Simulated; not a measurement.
**Co3Ru: from a guess to a relaxed structure**

The task: take a trial cell of Co3Ru to zero force and stress.

Program: an electronic-structure code. Level of theory: DFT PBE, scalar-relativistic, plane waves, PAW. These are calculated values, not measurements.

1 further run of the same task is left out (it didn't finish).

**1. Starting point**

It takes space group P4/mmm (No. 123, tetragonal). The conventional cell has a = 2.511 Å, b = 2.511 Å, c = 7.101 Å, α = 90.00°, β = 90.00°, γ = 90.00°. Around Co (site symmetry 4/mmm) lie 12 Co at 2.51 Å. Co (site symmetry 4mm) is surrounded by 4 Ru at 2.51 Å and 8 Co at 2.51 Å. Ru (site symmetry 4/mmm) is surrounded by 8 Co at 2.51 Å and 4 Ru at 2.51 Å.

As a file:

```cif
data_structure
_symmetry_space_group_name_H-M 'P 1'
_symmetry_Int_Tables_number 1
_cell_length_a 2.5106
_cell_length_b 2.5106
_cell_length_c 7.1010
_cell_angle_alpha 90.000
_cell_angle_beta 90.000
_cell_angle_gamma 90.000
_cell_volume 44.76
loop_
_atom_site_label
_atom_site_type_symbol
_atom_site_fract_x
_atom_site_fract_y
_atom_site_fract_z
_atom_site_occupancy
Co1 Co 0.00000 0.00000 0.00000 1
Co2 Co 0.50000 0.50000 0.75000 1
Co3 Co 0.50000 0.50000 0.25000 1
Ru1 Ru 0.00000 0.00000 0.50000 1
```


**2. A first look at the guess**

input.yaml

```yaml
crystal:
  lattice:
    - [2.51059418, 0.0, 0.0]
    - [0.0, 2.51059418, 0.0]
    - [0.0, 0.0, 7.10103267]
  atoms:
    - { symbol: Co, position: [0.0, 0.0, 0.0], spin: 3.0 }
    - { symbol: Co, position: [0.5, 0.5, 0.75], spin: 3.0 }
    - { symbol: Co, position: [0.5, 0.5, 0.25], spin: 3.0 }
    - { symbol: Ru, position: [0.0, 0.0, 0.5] }
basis:
  ecutwfc: 420
kpoints:
  mp_grid: { grid: [6, 6, 4] }
hamiltonian:
  xc: pbe
scf:
  occupations: { method: gaussian, width: 0.1 }
  lower_state_search: "off"
output:
  forces: true
  stress: true
  eigenvalues: true
  populations: true
magnetization:
  spin_polarized: true
```

Run with:

```bash
dft run input.yaml --threads 1 --pin off --max-ram 2560MiB --backend cpu --events-out ev --progress --plain --runs-dir out
```

Output, cut to the lines that bear on the results:

```text
Warning: RAYON_NUM_THREADS=1 ignored (pool sized by the plan → 1); use --threads N
[...]
Pseudopotentials: kind: paw
Pseudopotential: Co, paw, valence charge 17, recommended cutoff 420 eV (normal), Co.paw
Pseudopotential: Ru, paw, valence charge 16, recommended cutoff 420 eV (normal), Ru.paw
Functional definition: PBE
[...]
Crystal: 4 atoms, lattice volume = 44.758 Å³
Basis set: ecut = 420 eV, 887 PW (Γ), exchange–correlation on 36×36×96 points (8 copies of the dense FFT grid, shifted against one another)
Bands: 46, of which v1, the nominal top of the filled ones, is band 34 counted from 1 (33 counted from 0)
Symmetry: 16 space group operations
Space group: P4/mmm (ITA 123), of the structure as read, at distance tolerance 3.6e-5 Å
Magnetic group: BNS 123.339 (UNI 999), of the structure as read, at distance tolerance 3.6e-5 Å
k-points: 30 of 144
[...]
Starting moments: Σ|m| = 9 μB on 3 of 4 sites
[...]
SCF iter   1: F=—  HF=-21258.548570 eV  |F-HF|=—  |Δ(HF+E_count)|=         —  Δρ=2.25e-1 (↑1.32e-1 ↓2.25e-1)  dr2=4.35e1  dr2_m=9.75e0  M=4.180 μB ∫|m|=4.672 μB  β_m=0.30  ethr=3.10e-3  ⟨swp⟩=5.9  Hψ=9418  notcnv=0  defer=10
[...]
spin=Collinear: Kerker preconditioning applied to the charge; magnetization (m = ρ↑ − ρ↓) channel mixes plain (no charge-response kernel on spin).
[...]
SCF converged after 24 iterations
an eigenvalue changed by more than its tolerance at an iteration that met the thresholds in force, so the SCF went on 1 time: the last check found none over its tolerance
Magnetization: 3.4420 μB (35.2210 up, 31.7790 down)
Absolute magnetization: 4.1853 μB (∫|ρ↑−ρ↓|, with the PAW one-centre terms)
Spin contamination: 0.2055 ħ² per cell (⟨S²⟩ above its minimum at these occupations)
Per-site moments (μB) at R_I (Å): [(1.7153139993259987, 1.0356200986708723), (1.0401291743140442, 1.0356200986708721), (1.0401291743140446, 1.0356200986708723), (-0.16294569210174872, 1.0356200986708721)]
Free energy (F): -21256.396037 eV
[...]
E sigma→0 (E₀):  -21256.381438 eV
Entropy (-TS):   -0.029198 eV (-7.300 meV/atom)
Fermi energy:    20.945091 eV
[...]
--- Forces (eV/Å), atoms counted from 1 ---
  atom   1  Co    -0.00000000     0.00000000     0.00000000
  atom   2  Co     0.00000000     0.00000000     0.91563441
  atom   3  Co     0.00000000     0.00000000    -0.91563441
  atom   4  Ru    -0.00000000    -0.00000000     0.00000000
[...]
--- Stress (GPa, compression-positive) ---
       13.867835       0.000000       0.000000
        0.000000      13.867835       0.000000
        0.000000       0.000000       5.563992
  P = ⅓ Tr σ = 11.0999 GPa (110.999 kbar)
--- Band table (eV; the first three rows and the last of 60) ---
[...]
--- Löwdin populations: 4 sites ---
  site symbol       q [e]    m [muB]
     0     Co     16.7373     1.7124
     1     Co     16.7238     1.0227
     2     Co     16.7238     1.0227
     3     Ru     16.0832    -0.1915
  spilling = 0.010924 (of n_electrons = 67.000000)
```

Wall time 18 s (1 thread of Arm Neoverse V1, shared host); peak memory 0.38 GiB.

Site by site:

```
atom  moment in the atom's sphere (μB)  Löwdin electrons
 Co1                              1.72             16.74
 Co2                              1.04             16.72
 Co3                              1.04             16.72
 Ru4                             -0.16             16.08
```

The Löwdin counts miss 0.73 of the 67 electrons, which the atomic orbitals do not span, so they are no charges.

From the probe: pressure 11.1 GPa, largest force 0.92 eV/Å, gap on this mesh none (metal). A guess like this is first relaxed loosely on the coarse mesh.

**3. A loose first relaxation**

Edit input.yaml of step 2 so:

```diff
@@ -26 +26,6 @@
   spin_polarized: true
+relax:
+  adjacent_minimum: "off"
+  f_tol: 0.04
+  max_steps: 70
+  cell: { stress_tol: 0.4 }
```

Run with:

```bash
dft run input.yaml --threads 1 --pin off --max-ram 2560MiB --backend cpu --events-out ev --progress --plain --runs-dir out
```

Output:

```text
Warning: RAYON_NUM_THREADS=1 ignored (pool sized by the plan → 1); use --threads N
Engine: dft, aarch64-unknown-linux-gnu
[... 4 set-up lines as earlier in the session ...]
  parameter kappa = 0.804
  parameter beta = 0.06672455060314922
  exchange = pbe_x(kappa = kappa, mu = beta*pi^2/3)
  correlation = pbe_c(beta = beta)
Crystal: 4 atoms, lattice volume = 44.758 Å³
Basis set: ecut = 420 eV, 887 PW (Γ), exchange–correlation on 36×36×96 points (8 copies of the dense FFT grid, shifted against one another)
Bands: 46, of which v1, the nominal top of the filled ones, is band 34 counted from 1 (33 counted from 0)
[... 2 set-up lines as earlier in the session ...]
Magnetic group: BNS 123.339 (UNI 999), of the structure as read, at distance tolerance 3.6e-5 Å
k-points: 30 of 144
Non-local potential: Co, projectors of the file, l = 0: 3, l = 1: 2, l = 2: 3, l = 3: 1
Non-local potential: Ru, projectors of the file, l = 0: 3, l = 1: 2, l = 2: 2, l = 3: 1
PAW form: soft (Blöchl's): semilocal exchange-correlation on the pseudo side does not see the compensation charge
PAW one-centre angular grid: Co, 590 points (default); XC on 64 Gauss nodes
PAW one-centre angular grid: Ru, 590 points (default); XC on 64 Gauss nodes
Initial density: superposition of atomic densities (chi_scale 0.1, normalization cell)
Starting moments: Σ|m| = 9 μB on 3 of 4 sites
Initial wavefunctions: pseudopotential atomic-orbital guess
Functional: x = pbe(κ = 0.804, μ = 0.2195149727645171), c = pbe(β = 0.06672455060314922)
SCF iter   1: F=—  HF=-21258.548570 eV  |F-HF|=—  |Δ(HF+E_count)|=         —  Δρ=2.25e-1 (↑1.32e-1 ↓2.25e-1)  dr2=4.35e1  dr2_m=9.75e0  M=4.180 μB ∫|m|=4.672 μB  β_m=0.30  ethr=3.10e-3  ⟨swp⟩=5.9  Hψ=9418  notcnv=0  defer=10
preconditioner: auto → Kerker (q_TF=auto, 2.918 Å⁻¹)  [metal: Δε(μ)=0.009 eV  Ē_g=10.236 eV  σ=0.100 eV  W_gap=0.05  n_scr=18 (ndim 8)  ℏωp=32.8 eV  f_vac=0.000  D(μ)=4.05/eV (n_scr^D=56)]
spin=Collinear: Kerker preconditioning applied to the charge; magnetization (m = ρ↑ − ρ↓) channel mixes plain (no charge-response kernel on spin).
SCF iter   2: F=—  HF=-21256.228335 eV  |F-HF|=—  |Δ(HF+E_count)|=    2.32e0  Δρ=1.53e-1 (↑1.53e-1 ↓8.45e-2)  dr2=7.69e0  dr2_m=3.48e0  M=5.961 μB ∫|m|=6.368 μB  β_m=0.30  ethr=3.10e-3  ⟨swp⟩=2.4  Hψ=4901  notcnv=0  defer=324
SCF iter   3: F=—  HF=-21255.854226 eV  |F-HF|=—  |Δ(HF+E_count)|=   3.74e-1  Δρ=1.55e-1 (↑1.18e-1 ↓1.55e-1)  dr2=6.23e0  dr2_m=6.33e0  M=5.198 μB ∫|m|=5.777 μB  β_m=0.30  ethr=3.10e-3  ⟨swp⟩=2.1  Hψ=4427  notcnv=0  defer=290
SCF iter   4: F=—  HF=-21255.582969 eV  |F-HF|=—  |Δ(HF+E_count)|=   2.71e-1  Δρ=1.13e-1 (↑1.13e-1 ↓1.07e-1)  dr2=1.55e0  dr2_m=4.57e0  M=5.594 μB ∫|m|=6.183 μB  β_m=0.30  ethr=3.10e-3  ⟨swp⟩=2.2  Hψ=3657  notcnv=0  defer=283
SCF iter   5: F=—  HF=-21255.822459 eV  |F-HF|=—  |Δ(HF+E_count)|=   2.39e-1  Δρ=8.01e-2 (↑8.01e-2 ↓7.66e-2)  dr2=4.85e-2  dr2_m=2.50e0  M=5.543 μB ∫|m|=6.076 μB  β_m=0.30  ethr=2.31e-3  ⟨swp⟩=2.0  Hψ=3531  notcnv=0  defer=291
SCF iter   6: F=—  HF=-21256.020952 eV  |F-HF|=—  |Δ(HF+E_count)|=   1.98e-1  Δρ=7.49e-2 (↑6.53e-2 ↓7.49e-2)  dr2=2.04e-1  dr2_m=2.00e0  M=5.144 μB ∫|m|=5.729 μB  β_m=0.30  ethr=7.23e-5  ⟨swp⟩=2.0  Hψ=4342  notcnv=0  defer=288
Mixer restart at iter 6: flushing history
spin-set hold released at iteration 6 (the charge has settled, or the pull on large starting moments outlasts its swing): the magnetisation degrees of freedom join the quasi-Newton model from the next iteration; the mixer history was flushed
SCF iter   7: F=—  HF=-21256.146311 eV  |F-HF|=—  |Δ(HF+E_count)|=   1.25e-1  Δρ=5.40e-2 (↑5.40e-2 ↓5.26e-2)  dr2=6.64e-2  dr2_m=1.15e0  M=5.086 μB ∫|m|=5.651 μB  β_m=0.65  ethr=7.23e-5  ⟨swp⟩=2.1  Hψ=3458  notcnv=0  defer=288
SCF iter   8: F=—  HF=-21257.328921 eV  |F-HF|=—  |Δ(HF+E_count)|=    1.18e0  Δρ=1.95e-1 (↑4.85e-2 ↓1.95e-1)  dr2=2.11e1  dr2_m=2.57e0  M=4.168 μB ∫|m|=4.698 μB  β_m=0.27  ethr=7.23e-5  ⟨swp⟩=2.9  Hψ=5758  notcnv=0  defer=289  recentre
SCF iter   9: F=—  HF=-21256.333682 eV  |F-HF|=—  |Δ(HF+E_count)|=   9.95e-1  Δρ=3.22e-2 (↑2.43e-2 ↓3.22e-2)  dr2=2.99e-1  dr2_m=3.00e-1  M=4.535 μB ∫|m|=5.095 μB  β_m=0.29  ethr=7.23e-5  ⟨swp⟩=2.4  Hψ=5704  notcnv=0  defer=296
SCF iter  10: F=—  HF=-21256.369332 eV  |F-HF|=—  |Δ(HF+E_count)|=   3.57e-2  Δρ=1.42e-2 (↑1.07e-2 ↓1.42e-2)  dr2=2.30e-2  dr2_m=5.61e-2  M=4.266 μB ∫|m|=4.790 μB  β_m=0.65  ethr=7.23e-5  ⟨swp⟩=2.0  Hψ=4002  notcnv=0  defer=298
SCF iter  11: F=—  HF=-21256.383836 eV  |F-HF|=—  |Δ(HF+E_count)|=   1.45e-2  Δρ=2.14e-2 (↑4.88e-3 ↓2.14e-2)  dr2=1.49e-1  dr2_m=6.07e-2  M=4.107 μB ∫|m|=4.613 μB  β_m=0.82  ethr=3.43e-5  ⟨swp⟩=1.6  Hψ=3223  notcnv=0  defer=298  recentre
SCF iter  12: F=—  HF=-21256.391736 eV  |F-HF|=—  |Δ(HF+E_count)|=   7.90e-3  Δρ=5.15e-3 (↑3.05e-3 ↓5.15e-3)  dr2=2.59e-2  dr2_m=3.74e-3  M=3.870 μB ∫|m|=4.378 μB  β_m=0.89  ethr=3.43e-5  ⟨swp⟩=2.0  Hψ=3824  notcnv=0  defer=298
SCF iter  13: F=—  HF=-21256.394071 eV  |F-HF|=—  |Δ(HF+E_count)|=   2.34e-3  Δρ=6.04e-3 (↑3.43e-3 ↓6.04e-3)  dr2=3.03e-2  dr2_m=3.64e-3  M=3.703 μB ∫|m|=4.275 μB  β_m=0.94  ethr=3.43e-5  ⟨swp⟩=1.1  Hψ=2853  notcnv=0  defer=297
SCF iter  14: F=—  HF=-21256.395355 eV  |F-HF|=—  |Δ(HF+E_count)|=   1.28e-3  Δρ=2.45e-3 (↑2.32e-3 ↓2.45e-3)  dr2=9.30e-3  dr2_m=9.91e-4  M=3.575 μB ∫|m|=4.198 μB  β_m=0.97  ethr=3.43e-5  ⟨swp⟩=1.1  Hψ=2598  notcnv=0  defer=297
SCF iter  15: F=—  HF=-21256.396570 eV  |F-HF|=—  |Δ(HF+E_count)|=   1.21e-3  Δρ=5.53e-3 (↑2.05e-3 ↓5.53e-3)  dr2=2.17e-2  dr2_m=1.81e-3  M=3.470 μB ∫|m|=4.156 μB  β_m=0.99  ethr=1.39e-5  ⟨swp⟩=1.7  Hψ=2929  notcnv=0  defer=297  recentre
SCF iter  16: F=—  HF=-21256.396243 eV  |F-HF|=—  |Δ(HF+E_count)|=   3.27e-4  Δρ=2.87e-3 (↑2.05e-3 ↓2.87e-3)  dr2=1.26e-2  dr2_m=4.86e-4  M=3.497 μB ∫|m|=4.180 μB  β_m=0.67  ethr=1.39e-5  ⟨swp⟩=1.6  Hψ=2742  notcnv=0  defer=297
SCF iter  17: F=—  HF=-21256.396164 eV  |F-HF|=—  |Δ(HF+E_count)|=   7.92e-5  Δρ=2.36e-3 (↑1.03e-3 ↓2.36e-3)  dr2=5.32e-3  dr2_m=2.35e-4  M=3.454 μB ∫|m|=4.178 μB  β_m=0.69  ethr=1.39e-5  ⟨swp⟩=1.0  Hψ=2479  notcnv=0  defer=297
SCF iter  18: F=—  HF=-21256.396043 eV  |F-HF|=—  |Δ(HF+E_count)|=   1.20e-4  Δρ=8.39e-4 (↑4.53e-4 ↓8.39e-4)  dr2=7.80e-4  dr2_m=3.11e-5  M=3.450 μB ∫|m|=4.178 μB  β_m=0.85  ethr=7.94e-6  ⟨swp⟩=1.0  Hψ=2456  notcnv=0  defer=297
SCF iter  19: F=—  HF=-21256.396038 eV  |F-HF|=—  |Δ(HF+E_count)|=   5.59e-6  Δρ=3.98e-4 (↑1.92e-4 ↓3.98e-4)  dr2=1.18e-4  dr2_m=1.13e-5  M=3.446 μB ∫|m|=4.183 μB  β_m=0.92  ethr=1.16e-6  ⟨swp⟩=1.0  Hψ=2456  notcnv=0  defer=297
SCF iter  20: F=—  HF=-21256.396057 eV  |F-HF|=—  |Δ(HF+E_count)|=   1.92e-5  Δρ=1.17e-4 (↑7.85e-5 ↓1.17e-4)  dr2=1.16e-5  dr2_m=7.57e-7  M=3.441 μB ∫|m|=4.184 μB  β_m=0.96  ethr=1.76e-7  ⟨swp⟩=1.0  Hψ=2457  notcnv=0  defer=297
SCF iter  21: F=—  HF=-21256.396037 eV  |F-HF|=—  |Δ(HF+E_count)|=   1.95e-5  Δρ=6.57e-5 (↑2.23e-5 ↓6.57e-5)  dr2=3.55e-6  dr2_m=2.74e-7  M=3.442 μB ∫|m|=4.184 μB  β_m=0.90  ethr=1.74e-8  ⟨swp⟩=1.6  Hψ=2760  notcnv=0  defer=297
SCF iter  22: F=—  HF=-21256.396037 eV  |F-HF|=—  |Δ(HF+E_count)|=   1.12e-7  Δρ=1.06e-5 (↑6.57e-6 ↓1.06e-5)  dr2=1.19e-7  dr2_m=1.35e-8  M=3.442 μB ∫|m|=4.184 μB  β_m=0.84  ethr=5.29e-9  ⟨swp⟩=1.1  Hψ=2460  notcnv=0  defer=297
iter 23 did not close the SCF: its close was put off until two iterations running show no level that it waits for move by more than its bar (scf_convergence_deferred on its scf_iter line)
SCF iter  23: F=-21256.396037 eV  HF=-21256.396037 eV  |F-HF|=3.16e-8  |Δ(HF+E_count)|=   1.25e-9  Δρ=6.05e-6 (↑4.45e-6 ↓6.05e-6)  dr2=3.62e-8  dr2_m=1.72e-9  M=3.442 μB ∫|m|=4.184 μB  β_m=0.87  ethr=1.49e-10  ⟨swp⟩=9.2  Hψ=10617  notcnv=0
iter 24 did not close the SCF: its close was put off until two iterations running show no level that it waits for move by more than its bar (scf_convergence_deferred on its scf_iter line)
SCF iter  24: F=-21256.396037 eV  HF=-21256.396037 eV  |F-HF|=2.49e-9  |Δ(HF+E_count)|=  8.22e-10  Δρ=1.87e-6 (↑1.14e-6 ↓1.87e-6)  dr2=3.00e-9  dr2_m=1.46e-10  M=3.442 μB ∫|m|=4.184 μB  β_m=0.94  ethr=5.40e-11  ⟨swp⟩=2.0  Hψ=7035  notcnv=0
SCF iter  25: F=-21256.396037 eV  HF=-21256.396037 eV  |F-HF|=1.23e-8  |Δ(HF+E_count)|=  6.11e-10  Δρ=4.29e-6 (↑1.71e-6 ↓4.29e-6)  dr2=1.34e-8  dr2_m=9.10e-10  M=3.442 μB ∫|m|=4.184 μB  ethr=4.48e-12  ⟨swp⟩=1.2  Hψ=6567  notcnv=0
SCF 1 converged in 25 iterations: F = -21256.396037 eV  dr2 = 1.34e-8
relax step   1: F+E_penalty+E_count = -21256.39603725 eV  Δ(F+E_penalty+E_count) = +0.000e0 eV  max|allowed force component| = 9.156e-1 eV/Å  Δτ_max = 0.0000 Å  P = +11.100 GPa  Ω = 44.758 Å³  (25 SCF iters, dr2 threshold 1.00e-7 eV, accepted)
[... 27 lines left out ...]
relax step   2: F+E_penalty+E_count = -21256.52991011 eV  Δ(F+E_penalty+E_count) = -1.339e-1 eV  max|allowed force component| = 4.634e-1 eV/Å  Δτ_max = 0.0369 Å  P = +2.531 GPa  Ω = 46.173 Å³  energy of the carried Pulay correction = -1.305e-3 eV  (17 SCF iters, dr2 threshold 4.00e-7 eV, accepted)
[... 23 lines left out ...]
relax step   3: F+E_penalty+E_count = -21256.55746637 eV  Δ(F+E_penalty+E_count) = -2.756e-2 eV  max|allowed force component| = 5.695e-2 eV/Å  Δτ_max = 0.0348 Å  P = -0.430 GPa  Ω = 46.636 Å³  energy of the carried Pulay correction = -1.724e-3 eV  (16 SCF iters, dr2 threshold 4.00e-7 eV, accepted)
[... 17 lines left out ...]
relax step   4: F+E_penalty+E_count = -21256.55855346 eV  Δ(F+E_penalty+E_count) = -1.087e-3 eV  max|allowed force component| = 3.476e-3 eV/Å  Δτ_max = 0.0058 Å  P = -0.123 GPa  Ω = 46.540 Å³  energy of the carried Pulay correction = -1.637e-3 eV  (11 SCF iters, dr2 threshold 4.00e-7 eV, accepted)
[... 15 lines left out ...]
relax step   5: F+E_penalty+E_count = -21256.56123472 eV  Δ(F+E_penalty+E_count) = -2.681e-3 eV  max|allowed force component| = 3.492e-3 eV/Å  Δτ_max = 0.0000 Å  P = +0.005 GPa  Ω = 46.540 Å³  stress off target by 3.15e-1 GPa  SCF on the basis re-selected at this cell (its energy is not comparable with the rows above)  (10 SCF iters)
basis re-selected at this cell: Δ(F+E_penalty+E_count) = -2.681e-3 eV, ΔP = +0.128 GPa vs the last step (what re-selecting the basis moved, of the pressure what is left beyond the Pulay correction that the steps carried, after the strain that the cell walked since its last selection, with what the two solves' SCF thresholds leave and, on support functions, any second-order correction that the steps lacked; it is no measure of the basis error at this ecutwfc). This SCF's stress stands 3.15e-1 GPa from its target on what of the cell is left free (relax.cell.stress_tol is 4.00e-1 GPa) and its largest allowed force component is 3.49e-3 eV/Å (relax.f_tol is 4.00e-2 eV/Å): within both
SCF converged after 10 iterations
Magnetization: 4.2850 μB (35.6425 up, 31.3575 down)
Absolute magnetization: 4.7510 μB (∫|ρ↑−ρ↓|, with the PAW one-centre terms)
Spin contamination: 0.1620 ħ² per cell (⟨S²⟩ above its minimum at these occupations)
Per-site moments (μB) at R_I (Å): [(1.7019851817555336, 1.0205002272326262), (1.3234490312048277, 1.0205002272326267), (1.3234490312048277, 1.0205002272326262), (0.1275163304237342, 1.063980322529055)]
Free energy (F): -21256.561235 eV
Harris-Foulkes:  -21256.561235 eV  (|F-HF|=1.96e-9)
Internal energy: -21256.530783 eV  (E = F + TS)
E sigma→0 (E₀):  -21256.546009 eV
Entropy (-TS):   -0.030451 eV (-7.613 meV/atom)
Fermi energy:    19.946518 eV
--- Per-component energies (eV) ---
  E_band       = -779.861056
  E_kinetic    = 1874.942228
  E_local      = -9984.217332  (includes V_loc(G=0)·N_el)
  E_nonlocal   = 1705.581707
  E_hartree    = 4082.454444
  E_xc         = -667.382826
  E_vxc        = -854.542568  (∫ρ·V_xc dr)
  E_paw        = -8005.694211  (= ΣΔE_a)
  E_vpaw       = -1686.536031  (= ΣTr[D̂ρ^β])
  E_aug_tail   = 0.000060  (compensation charges beyond the density's cutoff)
  E_ewald      = -10262.214853
  E_smearing   = -0.030451  (= −TS)
  E_closure    = -0.000000  (closes the sum)
  Σ components = -21256.561235   (vs F -21256.561235, Δ=0.00e0)
--- Forces (eV/Å), atoms counted from 1 ---
  atom   1  Co    -0.00000000     0.00000000     0.00000000
  atom   2  Co     0.00000000     0.00000000    -0.00349192
  atom   3  Co     0.00000000     0.00000000     0.00349192
  atom   4  Ru     0.00000000     0.00000000     0.00000000
  max |Σ_I F_I| component: 4.34e-19 eV/Å
--- Stress (GPa, compression-positive) ---
        0.164417       0.000000       0.000000
        0.000000       0.164417       0.000000
        0.000000       0.000000      -0.314721
  P = ⅓ Tr σ = 0.0047 GPa (0.047 kbar)
--- Band table (eV; the first three rows and the last of 60) ---
  k-point 0 ↑: bands = ["-76.2070", "-75.8838", "-75.8817", "-53.1448", "-39.5228", "-39.3901", "-39.3901", "-39.1841", "-39.1532", "-39.0679", "-39.0679", "-39.0604", "-39.0604", "-23.1136", "-22.7236", "-22.7236", "11.1953", "13.7422", "14.2169", "14.5473", "14.5783", "15.9280", "16.5208", "17.2839", "17.2839", "17.5496", "18.0123", "18.1848", "18.2614", "18.2897", "18.2897", "18.4950", "18.4950", "18.7503", "18.8686", "19.0596", "20.5386", "20.5386", "21.0946", "23.3898", "31.4172", "33.3792", "33.3792", "37.1540", "37.9019", "38.4121"]
[... 3 lines left out ...]
--- Relaxed structure (4 steps of the walk, 4 accepted, 1 SCFs on fresh bases) ---
  F+E_penalty+E_count = -21256.56123472 eV   max|allowed force component| = 3.492e-3 eV/Å   (the final SCF, on the basis selected at the relaxed cell)
  cell:  # Å, volume = 46.5398 Å³
    - [2.5812037004594055, 2.3832167174797555e-34, 0.0]
    - [2.3832167174797555e-34, 2.5812037004594055, 0.0]
    - [0.0, 0.0, 6.985221024813193]
  atoms:
    - { symbol: Co, position: [-1.3883095234093871e-33, -1.9477685953293795e-36, 2.7482818361317407e-19] }
    - { symbol: Co, position: [0.49999999999999994, 0.49999999999999994, 0.7609164171626973] }
    - { symbol: Co, position: [0.49999999999999994, 0.49999999999999994, 0.2390835828373025] }
    - { symbol: Ru, position: [2.298666599195642e-33, 1.6481118883556292e-36, 0.4999999999999999] }
--- Löwdin populations: 4 sites ---
  site symbol       q [e]    m [muB]
     0     Co     16.7478     1.6990
     1     Co     16.6992     1.3008
     2     Co     16.6992     1.3008
     3     Ru     16.1158     0.1336
  spilling = 0.011015 (of n_electrons = 67.000000)
```

Wall time 61 s (1 thread of Arm Neoverse V1, shared host); peak memory 0.4 GiB.

Relaxation path:

| step | energy from step 1 (eV/cell) | largest force component (eV/Å) | pressure (GPa) | volume (Å³) |
| --- | --- | --- | --- | --- |
| 1 | 0.0000 | 0.9156 | 11.10 | 44.76 |
| 2 | -0.1339 | 0.4634 | 2.53 | 46.17 |
| 3 | -0.1614 | 0.0569 | -0.43 | 46.64 |
| 4 | -0.1625 | 0.0035 | -0.12 | 46.54 |
| 5 | -0.1652 | 0.0035 | 0.00 | 46.54 |

Step 1 is the start. Step 5 repeats the geometry before it on a plane-wave basis chosen anew for that cell, so its energy need not be comparable with the rows above.

|  | before | after | change |
| --- | --- | --- | --- |
| a (Å) | 2.511 | 2.581 | +2.8 % |
| b (Å) | 2.511 | 2.581 | +2.8 % |
| c (Å) | 7.101 | 6.985 | -1.6 % |
| volume (Å³/atom) | 11.19 | 11.63 | +4.0 % |
| shortest distance (Å) | 2.511 | 2.474 | -1.5 % |
| space group (0.01 Å) | P4/mmm | P4/mmm | same |

Forces and stress were held to the start's 16 operations: a distortion of lower symmetry was not tested.

By site:

```
atom  moment in the atom's sphere (μB)  Löwdin electrons
 Co1                              1.70             16.75
 Co2                              1.32             16.70
 Co3                              1.32             16.70
 Ru4                              0.13             16.12
```

The Löwdin counts miss 0.74 of the 67 electrons, which the atomic orbitals do not span, so they are no charges.

(Continued in part 2 of 2.)
